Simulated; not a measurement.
# triplet CH2Se: levels of theory compared

We compute a comparison of 6 runs (U-wB97X/STO-3G, UB2PLYP/STO-3G, UPBE0/STO-3G, RPA@PBE/STO-3G, UBCCD(T)/STO-3G, UCCSDT(Q)/STO-3G) of triplet CH2Se. 

The calculation is run with an electronic-structure code.

### 1 Starting point

CH2Se has 4 atoms, charge 0, and is taken as a triplet. SMILES of the parent species: `C=[Se]`. Geometry: relaxed at PBE0-D4/def2-TZVP. That shape belongs to the parent species and isn't relaxed for this state.

Bond lengths: C1–Se2 1.741 Å, C1–H3 1.087 Å, C1–H4 1.087 Å. Angles: Se2–C1–H3 121.8°, Se2–C1–H4 121.8°, H3–C1–H4 116.4°.

### 2 The energy at U-wB97X/STO-3G (run 1)

File molecule.yaml:

```yaml
crystal:
  periodic: [false, false, false]
  atoms:
    - symbol: C
      position_ang: [-0.129440, -0.027430, -0.068180]
    - symbol: Se
      position_ang: [1.384110, 0.293380, 0.729180]
    - symbol: H
      position_ang: [-0.586530, -1.013730, -0.053570]
    - symbol: H
      position_ang: [-0.668140, 0.747780, -0.607410]
basis:
  gaussian:
    orbitals: STO-3G
magnetization:
  spin_polarized: true
  initial_magnetization: 2
hamiltonian:
  xc: {name: wB97X}
accuracy: high
```

On the command line:

```console
$ dft run molecule.yaml --threads 1 --pin off --max-ram 3480MiB --events-out events.jsonl --progress --plain --runs-dir runs
```

The log of the run:

```text
Warning: RAYON_NUM_THREADS=1 ignored (pool sized by the plan → 1); use --threads N
Functional definition: wB97X
  name "wB97X"
  parameter omega = 0.3/bohr
  parameter cx = 0.157706
  parameter cx1 = 0.726479
  parameter cx2 = 1.04760
  parameter cx3 = -5.70635
  parameter cx4 = 13.2794
  parameter css1 = -4.33879
  parameter css2 = 18.2308
  parameter css3 = -31.7430
  parameter css4 = 17.2901
  parameter cos1 = 2.37031
  parameter cos2 = -11.3995
  parameter cos3 = 6.58405
  parameter cos4 = -3.78132
  exchange = spin_sum(e_x_unif_sr(omega)*poly(b97_u_x, 1 - cx, cx1, cx2, cx3, cx4)) + cx*exact_x_sr(omega)
      + exact_x_lr(omega)
  correlation = spin_sum(e_c_pw_same_spin*poly(b97_u_same, 1, css1, css2, css3, css4))
      + integral(e_c_pw_opposite_spin*poly(b97_u_opposite, 1, cos1, cos2, cos3, cos4))
345 factors; integrals over basis functions are off by at most 5.0e-9 eV
115 factors; integrals over basis functions are off by at most 1.6e-9 eV
mean field evaluation 1: about -65678.7235 eV, gradient 4.0e0 eV
mean field evaluation 2: about -65678.9167 eV, gradient 1.3e0 eV
mean field evaluation 4: about -65678.9545 eV, gradient 2.7e-1 eV
mean field evaluation 8: about -65678.9367 eV, gradient 3.4e-3 eV
mean field evaluation 16: about -65678.9367 eV, gradient 9.7e-7 eV
mean field -65678.93671947 eV, -2413.6564056583 hartree, gradient 5.7e-8 eV, S^2 2.002622; 2 other end points of the search recorded, 0 dependent functions left out
reference -65678.93671814 eV, -2413.6564056095 hartree; 22, 20 occupied and 3, 5 virtual orbitals, 345 factors
Total energy: -65678.93671814 eV, -2413.6564056095 hartree
```

Wall time 11 s (1 thread of Arm Neoverse V1, shared host); peak memory 0.36 GiB.

### 3 A single-point energy at UB2PLYP/STO-3G (run 2)

File run.yaml:

```yaml
crystal:
  periodic: [false, false, false]
  atoms:
    - {symbol: C, position_ang: [-0.129440, -0.027430, -0.068180]}
    - {symbol: Se, position_ang: [1.384110, 0.293380, 0.729180]}
    - {symbol: H, position_ang: [-0.586530, -1.013730, -0.053570]}
    - {symbol: H, position_ang: [-0.668140, 0.747780, -0.607410]}
basis:
  gaussian:
    orbitals: STO-3G
hamiltonian:
  xc: {name: B2PLYP}
magnetization:
  spin_polarized: true
  initial_magnetization: 2
correlation:
  frozen_orbitals: {C: 1, H: 0, Se: 9}
accuracy: high
```

On the command line:

```console
$ dft run run.yaml --threads 1 --pin off --max-ram 3480MiB --events-out events.jsonl --progress --plain --runs-dir runs
```

The log of the run:

```text
Warning: RAYON_NUM_THREADS=1 ignored (pool sized by the plan → 1); use --threads N
Functional definition: B2PLYP
  name "B2PLYP"
  parameter a = 0.53
  parameter c = 0.27
  exchange = (1 - a)*b88_x + a*exact_x
  correlation = (1 - c)*lyp_c + c*(mp2_os + mp2_ss)
345 factors; integrals over basis functions are off by at most 5.0e-9 eV
mean field evaluation 1: about -65665.8979 eV, gradient 4.0e0 eV
mean field evaluation 2: about -65665.9171 eV, gradient 3.9e0 eV
mean field evaluation 4: about -65666.1669 eV, gradient 6.2e-1 eV
mean field evaluation 8: about -65666.1760 eV, gradient 1.1e-2 eV
mean field evaluation 16: about -65666.1760 eV, gradient 7.4e-7 eV
mean field -65666.17604934 eV, -2413.1874596805 hartree, gradient 3.3e-8 eV, S^2 2.004044; 2 other end points of the search recorded, 0 dependent functions left out
10 core orbitals not correlated: weight in the atoms' cores, before any rotation towards them, 1.000 or more for the frozen orbitals, at most 0.000 for the correlated occupied ones
reference -65666.17606559 eV, -2413.1874602776 hartree; 12, 10 occupied and 3, 5 virtual orbitals, 345 factors
second order -1.80163089 eV of doubles, -0.00000000 eV of singles
Total energy: -65666.66250593 eV, -2413.2053366303 hartree
```

It took 2.3 s on 1 thread of Arm Neoverse V1, shared host; peak memory 0.13 GiB.

Runs 3 to 5 aren't shown in full; the table further down has their settings and results.

### 4 The energy at UCCSDT(Q)/STO-3G (run 6)

File in.yaml:

```yaml
crystal:
  periodic: [false, false, false]
  atoms:
    - {symbol: C, position_ang: [-0.129440, -0.027430, -0.068180]}
    - {symbol: Se, position_ang: [1.384110, 0.293380, 0.729180]}
    - {symbol: H, position_ang: [-0.586530, -1.013730, -0.053570]}
    - {symbol: H, position_ang: [-0.668140, 0.747780, -0.607410]}
basis:
  gaussian:
    orbitals: STO-3G
magnetization:
  spin_polarized: true
  initial_magnetization: 2
correlation:
  method: ccsdt_q
  frozen_orbitals: {C: 1, H: 0, Se: 9}
accuracy: high
scf:
  omitted_lower_state_checks: [cluster_reference, increment]
```

On the command line:

```console
$ dft run in.yaml --threads 1 --pin off --max-ram 3480MiB --events-out events.jsonl --progress --plain --runs-dir runs
```

The log of the run:

```text
Warning: RAYON_NUM_THREADS=1 ignored (pool sized by the plan → 1); use --threads N
Functional definition: HF
  name "HF"
  exchange = exact_x
  correlation = 0
these checks for a lower state are left out or cut short: cluster_reference, increment
345 factors; integrals over basis functions are off by at most 5.0e-9 eV
mean field evaluation 1: about -65634.2000 eV, gradient 6.5e0 eV
mean field evaluation 2: about -65634.2641 eV, gradient 6.5e0 eV
mean field evaluation 4: about -65634.9147 eV, gradient 1.1e0 eV
mean field evaluation 8: about -65634.9442 eV, gradient 8.5e-3 eV
mean field evaluation 16: about -65634.8718 eV, gradient 6.7e-1 eV
mean field evaluation 32: about -65634.9230 eV, gradient 1.0e0 eV
mean field -65634.94415411 eV, -2412.0397087004 hartree, gradient 1.3e-8 eV, S^2 2.010303; 5 other end points of the search recorded, 0 dependent functions left out
10 core orbitals not correlated: weight in the atoms' cores, before any rotation towards them, 1.000 or more for the frozen orbitals, at most 0.000 for the correlated occupied ones
reference -65634.94415411 eV, -2412.0397087004 hartree; 12, 10 occupied and 3, 5 virtual orbitals, 345 factors
second order -1.33177511 eV of doubles, -0.00000000 eV of singles
cycle   1  -1.65248736 eV  change   -3.2e-1 eV  update   5.3e-2
cycle   2  -1.86378563 eV  change   -2.1e-1 eV  update   2.5e-2
cycle   3  -1.89518005 eV  change   -3.1e-2 eV  update   9.3e-3
cycle   4  -1.89811106 eV  change   -2.9e-3 eV  update   3.8e-3
cycle   5  -1.89781752 eV  change    2.9e-4 eV  update   9.7e-4
cycle   6  -1.89775426 eV  change    6.3e-5 eV  update   3.7e-4
cycle   7  -1.89772588 eV  change    2.8e-5 eV  update   1.6e-4
cycle   8  -1.89776347 eV  change   -3.8e-5 eV  update   4.9e-5
cycle   9  -1.89777344 eV  change   -1.0e-5 eV  update   2.2e-5
cycle  10  -1.89776654 eV  change    6.9e-6 eV  update   7.5e-6
cycle  11  -1.89776443 eV  change    2.1e-6 eV  update   3.9e-6
cycle  12  -1.89776125 eV  change    3.2e-6 eV  update   2.2e-6
cycle  13  -1.89776120 eV  change    5.6e-8 eV  update   9.6e-7
cycle  14  -1.89776121 eV  change   -1.3e-8 eV  update   4.6e-7
cycle  15  -1.89776123 eV  change   -1.4e-8 eV  update   3.6e-7
cycle  16  -1.89776118 eV  change    4.7e-8 eV  update   2.0e-7
cycle  17  -1.89776117 eV  change    9.7e-9 eV  update   1.1e-7
cycle  18  -1.89776118 eV  change   -7.7e-9 eV  update   2.7e-8
cycle  19  -1.89776117 eV  change    4.2e-9 eV  update   9.2e-9
cycle  20  -1.89776125 eV  change   -8.2e-8 eV  update   4.5e-8
cycle  21  -1.89776129 eV  change   -3.9e-8 eV  update   1.7e-8
cycle  22  -1.89776131 eV  change   -1.3e-8 eV  update   1.0e-8
cycle  23  -1.89776131 eV  change   -4.2e-9 eV  update   5.9e-9
cycle  24  -1.89776131 eV  change   -1.1e-9 eV  update   6.2e-9
cycle  25  -1.89776131 eV  change  -7.8e-10 eV  update   3.3e-9
cycle  26  -1.89776131 eV  change  -3.9e-10 eV  update   2.1e-9
perturbative correction -0.00096386 eV, -0.0000354211 hartree
Total energy: -65636.84287928 eV, -2412.1094855635 hartree
Checks for a lower state left out: cluster_reference, increment
```

Wall time 2.8 s (1 thread of Arm Neoverse V1, shared host); peak memory 0.15 GiB.

### 5 All runs side by side

| run | level | frozen core orbitals | energy (Eh) | ⟨S²⟩ | wall time |
| --- | --- | --- | --- | --- | --- |
| 1 | U-wB97X/STO-3G | – | -2413.656406 | 2.003 | 11 s |
| 2 | UB2PLYP/STO-3G | 10 | -2413.205337 | 2.004 | 2.3 s |
| 3 | UPBE0/STO-3G | – | -2413.338965 | 2.002 | 2.1 s |
| 4 | RPA@PBE/STO-3G | 10 | -2412.148142 | 2.001 | 2.1 s |
| 5 | UBCCD(T)/STO-3G | 10 | -2412.109194 | 2.010 | 0.6 s |
| 6 | UCCSDT(Q)/STO-3G | 10 | -2412.109486 | 2.010 | 2.8 s |

### 6 Results

| quantity | value |
| --- | --- |
| run 6: total energy | -2412.10949 Eh |
| run 6: correlation energy (10 core orbitals frozen) | -69.8 mEh |
| run 6: ⟨S²⟩ of the reference determinant | 2.010 |
| run 6: T1 diagnostic | 0.010 |

Totals of different functionals can't be ranked against each other. All runs together took 21 s, the longest 11 s.
